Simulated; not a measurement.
A first try at a single point from an input written key by key of C3H5BO, SMILES OC1BC=C1, using the program through its Python package.

`deck.py`
```python
# -*- coding: utf-8 -*-
"""Run C3H5BO from an input written out key by key."""

import dft


def main():
    deck = {
        "crystal": {
            "periodic": [False, False, False],
            "atoms": [
                {"symbol": "O", "position_ang": [-0.5363, -0.7908, -1.4589]},
                {"symbol": "C", "position_ang": [-0.5216, -0.4189, -0.112]},
                {"symbol": "B", "position_ang": [0.7627, -0.8337, 0.4671]},
                {"symbol": "C", "position_ang": [1.053, 0.745, 0.6467]},
                {"symbol": "C", "position_ang": [-0.2396, 1.0142, 0.0655]},
                {"symbol": "H", "position_ang": [-1.4973, -0.4789, -1.7717]},
                {"symbol": "H", "position_ang": [-1.3684, -0.7761, 0.4754]},
                {"symbol": "H", "position_ang": [1.4318, -1.8114, 0.6999]},
                {"symbol": "H", "position_ang": [1.7808, 1.3626, 1.0997]},
                {"symbol": "H", "position_ang": [-0.7821, 1.9369, -0.1088]},
            ],
        },
        "basis": {"gaussian": "def2-SVP"},
        "hamiltonian": {"xc": "pbe0"},
    }
    session = dft.Session.from_dict(deck)
    data = session.plan(threads=1).execute().report

    print("reference energy %16.6f eV" % data["reference_energy_ev"])
    print("total energy     %16.6f eV" % data["free_energy_ev"])
    print("occupied orbitals outside the frozen core (up, down):", data["n_occupied"], " frozen:", data["n_frozen"], " virtual:", data["n_virtual"])
    symbols = ["O", "C", "B", "C", "C", "H", "H", "H", "H", "H"]
    state = data["mean_field"]["state"]
    print(f"mean field: {state['energy']['hartree']:.7f} Ha, <S^2> = {abs(state['spin_squared']):.4f}, stability: {state.get('stability', {}).get('kind')}")


if __name__ == "__main__":
    main()
```

```console
$ python deck.py
Traceback (most recent call last):
  File "deck.py", line 39, in <module>
    main()
    ~~~~^^
  File "deck.py", line 27, in main
    session = dft.Session.from_dict(deck)
dft.RefusalError: basis.gaussian: expected a mapping; given the str 'def2-SVP'
```

Why does it end like this?

The fault: basis as plain word. The change:

```diff
--- before
+++ after
@@ -23,3 +23,3 @@
         },
-        "basis": {"gaussian": "def2-SVP"},
+        "basis": {"gaussian": {"orbitals": "def2-SVP"}},
         "hamiltonian": {"xc": "pbe0"},
```

The mended script runs so:

```console
$ python deck.py
reference energy     -5901.094160 eV
total energy         -5901.094160 eV
occupied orbitals outside the frozen core (up, down): [18, 18]  frozen: 0  virtual: [77, 77]
mean field: -216.8612105 Ha, <S^2> = 0.0000, stability: minimum
```

Total energies depend on the basis set; only differences at equal settings carry meaning. The geometry is a force-field or estimated start, not a minimum of this method, and the basis set is short of its limit. Timing: 2.5 s on 1 thread of Arm Neoverse V1, on a shared host, peak memory 0.2 GiB.
